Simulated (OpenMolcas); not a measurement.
# SbNH4O (SMILES [NH2][SbH][OH]): levels of theory compared

Aim: a comparison of 4 runs (HF/def2-SVP, OLYP/ANO-RCC-VDZ, PBE0/def2-SVP, MP2/def2-TZVP) of SbNH4O. 

The results are computed with OpenMolcas 26.06.

4 further runs of the same task are left out: 4 that didn't finish.

### 1 The structure to begin with

The species is SbNH4O (7 atoms), meant as a singlet with charge 0. SMILES: `[NH2][SbH][OH]`. Geometry: a GFN2-xTB relaxation, a rough one for these elements and not checked as a minimum. This is one conformer, not always the lowest.

Bond lengths: N1–Sb2 2.004 Å, Sb2–O3 1.991 Å, N1–H4 1.014 Å, N1–H5 1.012 Å, Sb2–H6 1.711 Å, O3–H7 0.954 Å. Angles: N1–Sb2–O3 92.2°, N1–Sb2–H6 89.5°, O3–Sb2–H6 92.1°, Sb2–N1–H4 108.1°, Sb2–N1–H5 111.9°, Sb2–O3–H7 113.0°, H4–N1–H5 106.3°.

### 2 Energy and forces at HF/def2-SVP (core potential) (run 1)

Contents of test.input:

```
>>> EXPORT MOLCAS_PRINT=2

&GATEWAY
 BasLib=$CurrDir
 Coord
 7
 angstrom
 N       -1.108760       0.587530      -0.647410
 Sb      -0.097140       0.312170       1.059970
 O        0.963040      -1.181730       0.279690
 H       -0.516800       0.293360      -1.415790
 H       -1.938610       0.010560      -0.692350
 H        1.049750       1.475030       0.551560
 H        1.648510      -1.496910       0.864330
 Basis=def2-SVP
 Group=NoSym

&SEWARD

&SCF
 Thresholds=1e-10 1e-07 1e-07 1e-05
 PrOrbitals=1 1

&ALASKA
```

The basis set def2-SVP is read from a file made from the Basis Set Exchange's data (not shown).

Command:

```sh
export MOLCAS_MEM=1860
pymolcas test.input > test.log
```

Standard output:

```text
--- Start Module: gateway ---
[...]
--- Stop Module: gateway /rc=_RC_ALL_IS_WELL_ ---
[...]
      Basis functions           74
[...]
--- Start Module: scf ---
[...]
       Convergence after  14 Iterations
[...]
::    Total SCF energy                               -370.7743295014
[...]
      Total spin, S                                     0.0000000000
[...]
      Total electronic charge=   42.000000
      Total            charge=   -0.000000
[...]
      Dipole Moment (debye):
      Origin of the operator (angstrom)=   -0.0750    0.1765    0.7930
                   X= -1.6585E-02               Y= -4.4131E-01               Z=  1.7890E+00           Total=  1.8427E+00
      Quadrupole Moment (debye*angstrom):
[...]
--- Stop Module: scf /rc=_RC_ALL_IS_WELL_ ---
[...]
--- Start Module: alaska ---
[...]
 *              Molecular gradients               *
 **************************************************
  Irreducible representation: a
 ------------------------------------------------------------------------------------------
                              X                       Y                       Z
 ------------------------------------------------------------------------------------------
  N1                9.56947448228185E-03    1.12311946685288E-02    8.34176750186089E-03
  SB2              -1.06224338692291E-02   -1.80890503714703E-03    5.61380117445154E-03
  O3               -6.32014506047973E-03    2.34615574941266E-03   -1.45158927760729E-02
  H4                3.73313982868639E-03   -5.22036656991443E-03   -1.83970976466785E-03
  H5               -2.47248416155976E-03   -5.09464441324781E-03    6.76552249179618E-04
  H6               -2.33354580423395E-04   -1.40273204434926E-03   -6.43571814542243E-03
  H7                6.34580336070467E-03   -5.07023532354545E-05    8.15919976067248E-03
 ------------------------------------------------------------------------------------------
--- Stop Module: alaska /rc=_RC_ALL_IS_WELL_ ---
[...]
```

It took 6 s on 1 thread of Arm Neoverse V1, shared host; peak memory 0.43 GiB.

### 3 Energy and forces at OLYP/ANO-RCC-VDZ (DKH2, RICD fitting, PCM acetone) (run 2)

Contents of job.input:

```
* H4NOSb Kohn-Sham DFT
>>> EXPORT MOLCAS_PRINT=2

&GATEWAY
 BasisSet
 N.ANO-RCC-VDZ....
 N1 -1.108760 0.587530 -0.647410 angstrom
 End of Basis
 BasisSet
 Sb.ANO-RCC-VDZ....
 Sb2 -0.097140 0.312170 1.059970 angstrom
 End of Basis
 BasisSet
 O.ANO-RCC-VDZ....
 O3 0.963040 -1.181730 0.279690 angstrom
 End of Basis
 BasisSet
 H.ANO-RCC-VDZ....
 H4 -0.516800 0.293360 -1.415790 angstrom
 H5 -1.938610 0.010560 -0.692350 angstrom
 H6 1.049750 1.475030 0.551560 angstrom
 H7 1.648510 -1.496910 0.864330 angstrom
 End of Basis
 RICD
 aCD
 RF-Input
 PCM-Model
 Solvent=acetone
 End of RF-Input

&SEWARD
 Relativistic=R02E00
 GridInput
 Grid=Fine
 End of Grid

&SCF
 KSDFT=OLYP
 Iterations=93
 Core
 PrOrbitals=1 1

&ALASKA
```

Command:

```sh
export MOLCAS_MEM=1860
pymolcas job.input > job.log
```

Standard output:

```text
--- Start Module: gateway ---
[...]
--- Stop Module: gateway /rc=_RC_ALL_IS_WELL_ ---
[...]
      Basis functions           57
[...]
--- Start Module: scf ---
[...]
       Convergence after  24 Iterations
[...]
::    Total KS-DFT energy                           -6613.7578081994
[...]
      Total spin, S                                     0.0000000000
[...]
      Total electronic charge=   70.000000
      Total            charge=   -0.000000
[...]
      Dipole Moment (debye):
      Origin of the operator (angstrom)=   -0.0750    0.1765    0.7930
                   X=  2.8755E-02               Y= -6.4768E-01               Z=  2.4109E+00           Total=  2.4966E+00
      Quadrupole Moment (debye*angstrom):
[...]
--- Stop Module: scf /rc=_RC_ALL_IS_WELL_ ---
[...]
--- Start Module: alaska ---
[...]
 *              Molecular gradients               *
 **************************************************
  Irreducible representation: a
 ------------------------------------------------------------------------------------------
                              X                       Y                       Z
 ------------------------------------------------------------------------------------------
  N1                6.05319223133804E-03   -6.53144537849926E-04    4.31397016204471E-03
  SB2               1.44911686843781E-02   -2.06804601407438E-02   -3.62315297957139E-02
  O3                1.42877730805981E-02    7.19159347240961E-03    3.24639778071347E-02
  H4               -1.16440984407382E-02   -4.17500020157879E-03    2.19733971963114E-02
  H5                2.30318524464446E-02    6.59147874358412E-03    6.67134271850944E-04
  H6               -9.98223088583305E-03   -9.25233195960029E-03    1.02368921515295E-03
  H7               -3.72479874955651E-02    2.23465906947378E-02   -2.55965496112345E-02
 ------------------------------------------------------------------------------------------
--- Stop Module: alaska /rc=_RC_ALL_IS_WELL_ ---
[...]
```

Wall time 34 s (1 thread of Arm Neoverse V1, shared host); peak memory 0.36 GiB.

### 4 Energy and gradient at PBE0/def2-SVP (core potential) (run 3)

Contents of calc.input:

```
&GATEWAY
BasLib
$CurrDir
Coord
7
angstrom
N       -1.108760       0.587530      -0.647410
Sb      -0.097140       0.312170       1.059970
O        0.963040      -1.181730       0.279690
H       -0.516800       0.293360      -1.415790
H       -1.938610       0.010560      -0.692350
H        1.049750       1.475030       0.551560
H        1.648510      -1.496910       0.864330
Basis
def2-SVP
Group
NoSym
&SEWARD
GridInput
Grid=UltraFine
End of Grid
&SCF
KSDFT
PBE0
Thresholds
1e-10 1e-07 1e-07 1e-05
PrOrbitals
1 2
&ALASKA
```

The basis set def2-SVP is read from a file made from the Basis Set Exchange's data (not shown).

Command:

```sh
export MOLCAS_MEM=1860
pymolcas calc.input > calc.log
```

Standard output:

```text
--- Start Module: gateway ---
[...]
--- Stop Module: gateway /rc=_RC_ALL_IS_WELL_ ---
[...]
      Basis functions           74
[...]
--- Start Module: scf ---
[...]
       Convergence after  15 Iterations
[...]
::    Total KS-DFT energy                            -372.3751849689
[...]
      Total spin, S                                     0.0000000000
[...]
      Total electronic charge=   42.000000
      Total            charge=   -0.000000
[...]
      Dipole Moment (debye):
      Origin of the operator (angstrom)=   -0.0750    0.1765    0.7930
                   X=  4.1783E-02               Y= -6.1638E-01               Z=  1.3533E+00           Total=  1.4877E+00
      Quadrupole Moment (debye*angstrom):
[...]
--- Stop Module: scf /rc=_RC_ALL_IS_WELL_ ---
[...]
--- Start Module: alaska ---
[...]
 *              Molecular gradients               *
 **************************************************
  Irreducible representation: a
 ------------------------------------------------------------------------------------------
                              X                       Y                       Z
 ------------------------------------------------------------------------------------------
  N1                7.89414320432424E-03   -3.18490197332100E-03    4.65238295540793E-03
  SB2              -2.96724312232000E-03   -1.68211435611187E-03   -8.00838106388468E-03
  O3                3.49910374638451E-03    4.05608049907791E-03    6.03301267599932E-03
  H4               -4.05652146258273E-03   -9.51215583901321E-04    6.45089628092244E-03
  H5                6.28267275272432E-03    2.89706261527023E-03   -4.63553751982149E-04
  H6               -3.51981917341027E-03   -5.56553040208918E-03   -2.16939704742802E-03
  H7               -7.13233594512008E-03    4.43061920110877E-03   -6.49496004880268E-03
 ------------------------------------------------------------------------------------------
--- Stop Module: alaska /rc=_RC_ALL_IS_WELL_ ---
[...]
```

It took 23 s on 1 thread of Arm Neoverse V1, shared host; peak memory 0.43 GiB.

### 5 The energy at MP2/def2-TZVP (core potential) (run 4)

Contents of struct.xyz:

```xyz
7

N     -1.108760     0.587530    -0.647410
Sb    -0.097140     0.312170     1.059970
O      0.963040    -1.181730     0.279690
H     -0.516800     0.293360    -1.415790
H     -1.938610     0.010560    -0.692350
H      1.049750     1.475030     0.551560
H      1.648510    -1.496910     0.864330
```

Contents of mol.inp:

```
* H4NOSb MP2

&GATEWAY
  BasLib=$CurrDir
  Coord=struct.xyz
  Basis=def2-TZVP
  Group=NoSym

&SEWARD

&SCF
  Thresholds=1e-10 1e-07 1e-07 1e-05
  PrOrbitals=1 2

&MBPT2
  Frozen=6
```

The basis set def2-TZVP is read from a file made from the Basis Set Exchange's data (not shown).

Command:

```sh
export MOLCAS_MEM=1860
pymolcas mol.inp > mol.log
```

Standard output:

```text
--- Start Module: gateway ---
[...]
--- Stop Module: gateway /rc=_RC_ALL_IS_WELL_ ---
[...]
      Basis functions          136
[...]
--- Start Module: scf ---
[...]
       Convergence after  15 Iterations
[...]
::    Total SCF energy                               -370.9616864643
[...]
      Total spin, S                                     0.0000000000
[...]
      Total electronic charge=   42.000000
      Total            charge=   -0.000000
[...]
      Dipole Moment (debye):
      Origin of the operator (angstrom)=   -0.0750    0.1765    0.7930
                   X=  2.6727E-02               Y= -4.0801E-01               Z=  1.6909E+00           Total=  1.7396E+00
      Quadrupole Moment (debye*angstrom):
[...]
--- Stop Module: scf /rc=_RC_ALL_IS_WELL_ ---
[...]
--- Start Module: mbpt2 ---
[...]
WARNING!
Default frozen orbitals as non valence orbitals is overwritten by user input.
Default values:   2
[...]
       Reference weight ( Cref**2 )         =        0.82127
::    Total MBPT2 energy                             -371.7644201881
[...]
      Total MBPT2 calculations                           1.38      1.54
--- Stop Module: mbpt2 /rc=_RC_ALL_IS_WELL_ ---
[...]
```

It took 32 s on 1 thread of Arm Neoverse V1, shared host; peak memory 1 GiB.

### 6 All runs side by side

```csv
run,level,integral approximation,SCF convergence threshold,energy (Eh),dipole moment (D) of the reference,HOMO energy (eV),LUMO energy (eV),wall time
1,HF/def2-SVP (core potential),none,1e-10,-370.774330,1.84,-9.69,2.56,6 s
2,"OLYP/ANO-RCC-VDZ (DKH2, RICD fitting, PCM acetone)",RICD aCD,–,-6613.757808,2.50,-5.65,-1.31,34 s
3,PBE0/def2-SVP (core potential),none,1e-10,-372.375185,1.49,-6.86,-0.46,23 s
4,MP2/def2-TZVP (core potential),none,1e-10,-371.764420,1.74,-9.80,1.89,32 s
```

### 7 What came out

```
                                          quantity          value
                               run 4: total energy  -371.76442 Eh
         run 4: dipole moment (mean-field density)         1.74 D
        run 4: HOMO energy (Hartree–Fock orbitals)       -9.80 eV
        run 4: LUMO energy (Hartree–Fock orbitals)        1.89 eV
      run 4: HOMO–LUMO gap (Hartree–Fock orbitals)       11.69 eV
run 4: correlation energy (6 core orbitals frozen)     -802.7 mEh
```

Over runs 1, 2, 3 the dipole moment (its size) runs from 1.49 D (PBE0/def2-SVP) to 2.50 D (OLYP/ANO-RCC-VDZ). The two ends differ in method and basis and solvent and Hamiltonian and core potential. Over runs 1, 2, 3 the HOMO–LUMO gap runs from 4.35 eV (OLYP/ANO-RCC-VDZ) to 12.26 eV (HF/def2-SVP). Totals of different functionals can't be ranked against each other. Some runs of one species differ in core potentials or relativity; totals across that change don't compare. All runs together took 95 s, the longest 34 s.
